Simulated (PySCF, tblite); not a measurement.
# C5H11BF2Si: geometry, infrared bands and NMR shifts

What infrared bands and NMR shifts should C5H11BF2Si (`CC[C@@H]1C[C@@]1([SiH3])B(F)F`) show?

Programs: tblite 0.8.0 and PySCF 2.14.0, with density-fitted response routines of our own. Each step states its level of theory. These are calculated values for one molecule in the gas phase, unless marked as measured. Atoms are numbered from 0 throughout.

### Step 1. The molecule as given

20 atoms, charge 0, multiplicity 1; geometry from: force field or distance geometry start.

Bonds of the start (Å): C0–C1 1.53, C1–C2 1.52, C2–C3 1.53, C3–C4 1.54, C4–Si5 1.88, C4–B6 1.59, B6–F7 1.45, B6–F8 1.45, C4–C2 1.54, C0–H9 1.12, C0–H10 1.12, C0–H11 1.10, C1–H12 1.09, C1–H13 1.12, C2–H14 1.12, C3–H15 1.12, C3–H16 1.10, Si5–H17 1.47, Si5–H18 1.47, Si5–H19 1.47.

### Step 2. Relaxing the molecule with GFN2-xTB

Job settings and geometry (Å):

```
{"job": {"kind": "relax", "xc": "GFN2-xTB", "basis": "xTB"}, "charge": 0, "multiplicity": 1}
C      1.122700    -1.923800    -0.987700
C      1.264800    -0.400200    -0.999600
C     -0.098800     0.272400    -0.952300
C     -0.103500     1.704000    -0.406000
C     -0.773700     0.571100     0.401600
Si     0.054700     0.182800     2.039600
B     -2.365100     0.624500     0.380200
F     -3.052200     1.748900     0.976700
F     -3.113800    -0.504400    -0.124300
H      0.600800    -2.256500    -0.054100
H      0.517200    -2.250400    -1.868300
H      2.111600    -2.401400    -1.033600
H      1.777600    -0.101100    -1.917500
H      1.928700    -0.101400    -0.150500
H     -0.782100     0.156200    -1.831800
H      0.879800     2.048800    -0.009100
H     -0.776400     2.388800    -0.947700
H      1.453700     0.640900     2.065700
H      0.010400    -1.262400     2.290100
H     -0.661300     0.873900     3.125500
```

On the command line:

```console
$ OMP_NUM_THREADS=1 python probes_run.py task.json out
```

The driver reads the jobs from task.json and runs them one after another.

What it wrote:

```text
step      E/eV     max force
  0    -783.51649    3.468
  1    -783.97748    2.413
  2    -784.19552    2.786
  3    -784.28517    0.651
  4    -784.31818    0.473
  5    -784.34629    0.283
  6    -784.35223    0.217
  7    -784.36074    0.184
  8    -784.36373    0.173
  9    -784.36692    0.141
 10    -784.36873    0.117
 11    -784.37008    0.095
 12    -784.37113    0.086
 13    -784.37245    0.092
 14    -784.37396    0.115
 15    -784.37535    0.087
 16    -784.37642    0.084
 17    -784.37743    0.082
 18    -784.37854    0.077
 19    -784.37960    0.063
 20    -784.38052    0.061
 21    -784.38138    0.062
 22    -784.38226    0.072
 23    -784.38311    0.065
 24    -784.38380    0.054
 25    -784.38435    0.058
 26    -784.38487    0.084
 27    -784.38543    0.076
 28    -784.38594    0.042
 29    -784.38632    0.038
 30    -784.38661    0.046
 31    -784.38683    0.046
 32    -784.38702    0.030
 33    -784.38718    0.032
 34    -784.38735    0.032
 35    -784.38753    0.043
 36    -784.38773    0.036
 37    -784.38795    0.031
 38    -784.38818    0.033
 39    -784.38840    0.030
 40    -784.38859    0.029
 41    -784.38875    0.032
 42    -784.38888    0.028
 43    -784.38899    0.025
 44    -784.38910    0.024
 45    -784.38922    0.029
 46    -784.38936    0.032
 47    -784.38954    0.036
 48    -784.38975    0.040
 49    -784.38996    0.032
 50    -784.39015    0.033
 51    -784.39033    0.030
 52    -784.39053    0.035
 53    -784.39073    0.030
 54    -784.39093    0.033
 55    -784.39110    0.033
 56    -784.39125    0.033
 57    -784.39137    0.030
 58    -784.39150    0.030
 59    -784.39164    0.032
 60    -784.39183    0.030
 61    -784.39207    0.042
 62    -784.39237    0.053
 63    -784.39271    0.054
 64    -784.39305    0.048
 65    -784.39337    0.039
 66    -784.39356    0.061
 67    -784.39385    0.055
 68    -784.39409    0.061
 69    -784.39479    0.052
 70    -784.39521    0.066
 71    -784.39605    0.095
 72    -784.39664    0.079
 73    -784.39715    0.057
 74    -784.39794    0.116
 75    -784.39864    0.102
 76    -784.40000    0.132
 77    -784.40129    0.090
 78    -784.40236    0.266
 79    -784.40441    0.093
 80    -784.40649    0.079
 81    -784.40890    0.240
 82    -784.41174    0.108
 83    -784.41563    0.224
 84    -784.41767    0.216
 85    -784.42047    0.116
 86    -784.42428    0.352
 87    -784.42760    0.341
 88    -784.43093    0.255
 89    -784.43337    0.173
 90    -784.43671    0.123
 91    -784.43964    0.125
 92    -784.44256    0.106
 93    -784.44111    0.469
 94    -784.44507    0.072
 95    -784.44584    0.078
 96    -784.44800    0.126
 97    -784.44847    0.123
 98    -784.44969    0.106
 99    -784.45082    0.088
100    -784.45335    0.137
101    -784.45664    0.121
102    -784.45871    0.233
103    -784.45881    0.280
104    -784.46138    0.095
105    -784.46222    0.141
106    -784.46377    0.132
107    -784.46521    0.135
108    -784.46686    0.077
109    -784.46832    0.137
110    -784.46925    0.125
111    -784.46992    0.090
112    -784.47036    0.072
113    -784.47115    0.057
114    -784.47157    0.051
115    -784.47194    0.053
116    -784.47224    0.037
117    -784.47264    0.034
118    -784.47305    0.047
119    -784.47325    0.044
120    -784.47344    0.050
121    -784.47354    0.032
122    -784.47372    0.023
123    -784.47379    0.022
124    -784.47393    0.024
125    -784.47403    0.017
126    -784.47412    0.018
127    -784.47420    0.023
128    -784.47426    0.023
129    -784.47433    0.020
130    -784.47440    0.021
131    -784.47447    0.021
132    -784.47453    0.021
133    -784.47461    0.022
134    -784.47469    0.020
135    -784.47477    0.019
136    -784.47484    0.018
137    -784.47491    0.016
138    -784.47498    0.015
139    -784.47504    0.015
140    -784.47509    0.018
141    -784.47513    0.019
142    -784.47520    0.018
143    -784.47531    0.025
144    -784.47543    0.027
145    -784.47552    0.016
146    -784.47557    0.014
147    -784.47560    0.017
148    -784.47566    0.025
149    -784.47572    0.027
150    -784.47577    0.017
151    -784.47579    0.013
152    -784.47581    0.012
153    -784.47583    0.013
154    -784.47586    0.016
155    -784.47589    0.011
156    -784.47591    0.008
```

Along the way: (not every step is listed)

```
step  energy from step 0 (eV)  largest force (eV/Å)
   0                   0.0000                3.4678
   1                  -0.4610                2.4129
   2                  -0.6790                2.7856
   3                  -0.7687                0.6512
   4                  -0.8017                0.4729
   5                  -0.8298                0.2825
   6                  -0.8357                0.2166
   7                  -0.8442                0.1840
   8                  -0.8472                0.1734
  22                  -0.8658                0.0720
  36                  -0.8712                0.0359
  50                  -0.8737                0.0332
  64                  -0.8766                0.0481
  78                  -0.8859                0.2659
  92                  -0.9261                0.1063
 106                  -0.9473                0.1316
 120                  -0.9570                0.0502
 134                  -0.9582                0.0203
 148                  -0.9592                0.0251
 151                  -0.9593                0.0134
 152                  -0.9593                0.0120
 153                  -0.9593                0.0133
 154                  -0.9594                0.0160
 155                  -0.9594                0.0114
 156                  -0.9594                0.0083
```

Distances of close pairs at the start and the end, largest changes first:

```
  bond  before (Å)  after (Å)  change (Å)
 B6–F7       1.446      1.325      -0.121
 B6–F8       1.446      1.325      -0.120
 C2–C3       1.532      1.478      -0.054
 C4–B6       1.592      1.543      -0.050
C3–H15       1.115      1.080      -0.035
C2–H14       1.120      1.086      -0.034
 C0–H9       1.120      1.087      -0.033
C0–H10       1.117      1.088      -0.030
```

The next job starts from the end point, and lists it.

### Step 3. Vibrational analysis with GFN2-xTB

Job settings and geometry (Å):

```
{"job": {"kind": "ir", "xc": "GFN2-xTB", "basis": "xTB"}, "charge": 0, "multiplicity": 1}
C      1.007707    -1.985588    -0.926240
C      1.251081    -0.480028    -0.944447
C     -0.044314     0.292679    -0.927876
C     -0.101168     1.714333    -0.525957
C     -0.734143     0.666581     0.389092
Si     0.105315     0.339617     2.057210
B     -2.273466     0.563081     0.372435
F     -2.987946     0.148143     1.408697
F     -3.017395     0.860804    -0.683441
H      0.437442    -2.267713    -0.044753
H      0.448487    -2.291512    -1.807916
H      1.951826    -2.524782    -0.915479
H      1.798916    -0.216571    -1.854284
H      1.864744    -0.195706    -0.088384
H     -0.716926    -0.002626    -1.727781
H      0.806201     2.182182    -0.172862
H     -0.757856     2.384305    -1.062047
H      1.397655     1.034813     2.083203
H      0.299332    -1.098638     2.252154
H     -0.740640     0.887305     3.115638
```

What it wrote:

```text
mode    cm-1     km/mol
  1      38.8      0.02
  2      76.5      0.89
  3      84.1      0.18
  4     107.8      0.13
  5     126.0      1.08
  6     175.7      0.61
  7     216.7      1.37
  8     232.3      1.10
  9     265.0      2.65
 10     359.4      7.32
 11     363.2      2.19
 12     411.7      5.04
 13     456.1     18.79
 14     545.8      1.20
 15     555.3     34.66
 16     565.4      9.02
 17     588.8    156.85
 18     764.9    159.21
 19     787.8    147.17
 20     789.6    113.64
 21     808.5    326.50
 22     840.1     12.50
 23     842.9     14.59
 24     914.9     22.22
 25     967.0     22.86
 26    1022.4      4.17
 27    1037.4     33.04
 28    1065.2     10.75
 29    1079.2     16.81
 30    1102.0     10.33
 31    1127.3      9.56
 32    1177.1      4.36
 33    1234.3    373.03
 34    1244.1     21.78
 35    1278.6     62.64
 36    1298.9    385.93
 37    1319.9     55.17
 38    1409.9     34.61
 39    1413.8     11.72
 40    1472.0      4.70
 41    1476.6      9.49
 42    1499.5      2.73
 43    1503.7      3.18
 44    2228.7    289.73
 45    2260.8    296.88
 46    2290.6    275.44
 47    2952.7     40.15
 48    2990.2     19.09
 49    3017.9     25.59
 50    3034.1     55.46
 51    3040.0     41.07
 52    3044.5     22.97
 53    3076.2     24.46
 54    3084.5     33.07
```

The strongest bands and the atoms that carry them (share of the mass-weighted mode):

```
cm⁻¹  km/mol                        atoms
 589   156.8  B6 28 %, H18 24 %, H19 12 %
 765   159.2           H18 55 %, H17 31 %
 808   326.5           H17 47 %, H19 39 %
1234   373.0    B6 72 %, F7 14 %, F8 10 %
1299   385.9   B6 46 %, C4 17 %, H14 10 %
2229   289.7                     H17 96 %
2261   296.9                     H18 97 %
2291   275.4                     H19 97 %
```

### Step 4. Shielding tensors: PBE0/pcSseg-1

The job, as its differences from that of step 3:

```diff
@@ -1,2 +1,2 @@
-{"job": {"kind": "ir", "xc": "GFN2-xTB", "basis": "xTB"}, "charge": 0, "multiplicity": 1}
+{"job": {"kind": "nmr", "xc": "PBE0", "basis": "pcSseg-1"}, "charge": 0, "multiplicity": 1}
 C      1.007707    -1.985588    -0.926240
```

Method: GIAO PBE0/pcSseg-1 NMR shielding, non-relativistic, gas phase.

What it wrote:

```text
coarse grid: 17136 points
cycle   1  E = -710.5062694666  dE =  9.921e-01  |g| = 6.711e-01  |ddm| = 3.921e+00
cycle   2  E = -710.4638845159  dE =  4.238e-02  |g| = 8.834e-01  |ddm| = 9.316e-01
cycle   3  E = -710.5895034038  dE = -1.256e-01  |g| = 5.415e-02  |ddm| = 5.172e-01
cycle   4  E = -710.5898977534  dE = -3.943e-04  |g| = 3.156e-02  |ddm| = 6.749e-02
cycle   5  E = -710.5901162100  dE = -2.185e-04  |g| = 5.775e-03  |ddm| = 2.851e-02
cycle   6  E = -710.5901230859  dE = -6.876e-06  |g| = 1.923e-03  |ddm| = 7.677e-03
final grid: 161480 points
cycle   7  E = -710.6505118769  dE = -7.461e-05  |g| = 8.874e-03  |ddm| = 3.866e-02
cycle   8  E = -710.6505002133  dE =  1.166e-05  |g| = 1.110e-02  |ddm| = 1.866e-02
cycle   9  E = -710.6505316012  dE = -3.139e-05  |g| = 8.860e-04  |ddm| = 1.082e-02
cycle  10  E = -710.6505317455  dE = -1.443e-07  |g| = 3.117e-04  |ddm| = 1.038e-03
cycle  11  E = -710.6505317628  dE = -1.736e-08  |g| = 7.019e-05  |ddm| = 2.232e-04
cycle  12  E = -710.6505317637  dE = -8.267e-10  |g| = 2.073e-05  |ddm| = 8.023e-05
converged SCF energy = -710.6505317637

GIAO shielding tensors (ppm)
atom      isotropic    diamagn.    paramagn.     s11        s22        s33       span
  0 C      169.975     247.574     -77.599    159.142    163.837    186.946     27.805
  1 C      157.447     247.105     -89.658    144.810    154.643    172.889     28.079
  2 C      157.086     250.264     -93.179    126.625    150.884    193.748     67.122
  3 C      164.641     254.370     -89.729    138.576    163.151    192.196     53.620
  4 C      192.670     263.669     -70.999    151.069    189.430    237.510     86.442
  5 Si     412.871     881.069    -468.198    365.753    408.169    464.692     98.939
  6 B       72.174     194.301    -122.127     37.776     77.900    100.846     63.070
  7 F      238.984     467.902    -228.919     59.281    295.126    362.544    303.263
  8 F      264.549     470.165    -205.616     96.973    312.166    384.509    287.537
  9 H       30.523      31.785      -1.262     25.382     31.172     35.014      9.632
 10 H       30.614      30.008       0.606     26.516     28.398     36.929     10.413
 11 H       30.479      28.562       1.917     25.904     27.010     38.525     12.621
 12 H       29.589      30.355      -0.766     23.659     28.629     36.479     12.821
 13 H       30.861      32.815      -1.954     26.042     31.089     35.452      9.410
 14 H       30.443      33.881      -3.439     23.584     29.700     38.044     14.460
 15 H       31.046      33.168      -2.122     25.303     28.621     39.215     13.911
 16 H       30.382      32.314      -1.932     24.272     27.295     39.578     15.307
 17 H       28.163      30.166      -2.002     24.140     26.619     33.731      9.591
 18 H       27.503      30.193      -2.689     23.377     26.377     32.756      9.379
 19 H       27.356      29.291      -1.936     23.547     25.609     32.910      9.363
```

It took 76 s on 1 thread of Arm Neoverse N1, shared host; peak memory 0.98 GiB.

The references, computed at this level on geometries of the same kind, shield at (ppm): ¹H TMS 31.72, ¹³C TMS 186.9, ²⁹Si TMS 349.2, ¹⁹F CFCl3 170.9, ¹¹B BF3·OEt2 100.1. Their shielding less the atom's gives the shift. The references are single molecules in the gas phase, so shifts against H2O, NH3, PH3, H3PO4 or CFCl3 are not on the usual liquid scales and can be off by tens of ppm. Atoms listed in one row are averaged.

```
        atoms                               environment  σ (ppm)  δ (ppm)  δ scaled to CDCl3
           C2                three-membered-ring carbon    157.1     29.8               27.2
           C1                                   sp3 CH2    157.4     29.5               26.9
           C3                three-membered-ring carbon    164.6     22.3               19.8
           C0                             methyl carbon    170.0     17.0               14.6
           C4                three-membered-ring carbon    192.7     -5.7               -7.5
H17, H18, H19         hydrogen on a silicon bonded to C    27.67     4.04                  –
          H12                    hydrogen on an sp3 CH2    29.59     2.13               2.11
          H16  hydrogen on a three-membered-ring carbon    30.38     1.34               1.36
          H14  hydrogen on a three-membered-ring carbon    30.44     1.27               1.31
 H9, H10, H11               hydrogen on a methyl carbon    30.54     1.18               1.22
          H13                    hydrogen on an sp3 CH2    30.86     0.86               0.91
          H15  hydrogen on a three-membered-ring carbon    31.05     0.67               0.74
          Si5                  silicon bonded to C, 3 H    412.9    -63.7                  –
           B6                    boron bonded to C, 2 F     72.2     27.9                  –
       F7, F8                      fluorine bonded to B    251.8    -80.8                  –
```

The scaled column applies a straight-line fit of computed shieldings to shifts measured in CDCl3, and one for carbons that bear F (root-mean-square error 0.16 ppm for H, 1.9 ppm for C).

The run also stored atomic charges by several schemes (e):

```
 atoms  Mulliken    IAO  Hirshfeld  ESP fit
    C0     -0.26  -0.42      -0.12    -0.37
    C1     -0.20  -0.25      -0.06     0.14
    C2     -0.22  -0.09      -0.02    -0.11
    C3     -0.08  -0.26      -0.08    -0.42
    C4     -0.79  -0.46      -0.17    -0.17
   Si5      0.54   0.60       0.31     0.29
    B6      0.83   0.71       0.30     0.70
F7, F8     -0.29  -0.32      -0.14    -0.30
```

Mayer bond orders: C0–C1 1.06, C1–C2 1.03, C2–C3 0.96, C3–C4 0.91, C4–Si5 0.84, C4–B6 0.96, B6–F7 1.10, B6–F8 1.10, C4–C2 0.87.

Ring of atoms C2, C3, C4: NICS(0) -45.9, NICS(1) -8.5, NICS(1)zz -24.1 ppm (means of both faces).

In rings of three or four atoms NICS is ruled by the nearby σ bonds, so it says little on aromaticity.

### Step 5. What came out

| quantity | value |
| --- | --- |
| strongest single infrared mode (GFN2-xTB) | 1299 cm⁻¹, 386 km/mol |
| zero-point energy (GFN2-xTB) | 93.9 kcal/mol |
| ¹³C shifts against TMS (PBE0/pcSseg-1) | 29.8, 29.5, 22.3, 17.0, -5.7 ppm |
| ¹H shifts against TMS (PBE0/pcSseg-1, means over atoms taken as alike) | 4.04, 2.13, 1.34, 1.27, 1.18, 0.86, 0.67 ppm |
| ²⁹Si shifts against TMS (PBE0/pcSseg-1) | -63.7 ppm |
| ¹¹B shifts against BF3·OEt2 (PBE0/pcSseg-1) | 27.9 ppm |
| ¹⁹F shifts against CFCl3 (PBE0/pcSseg-1, means over atoms taken as alike) | -80.8 ppm |

Over 156 steps the energy fell by 0.959 eV; of the close pairs, B6–F7 changed most, 1.446 to 1.325 Å. No mode is imaginary among the 54: a minimum at this level. The strongest single mode, at 1299 cm⁻¹, is carried by B6, C4, H14. GFN2-xTB is a fitted tight-binding method: band positions and strengths are rough. Its intensities can rank the bands wrongly. At PBE0/pcSseg-1: The largest span, 295 ppm, is at F7, F8, where the paramagnetic term is -217 ppm.
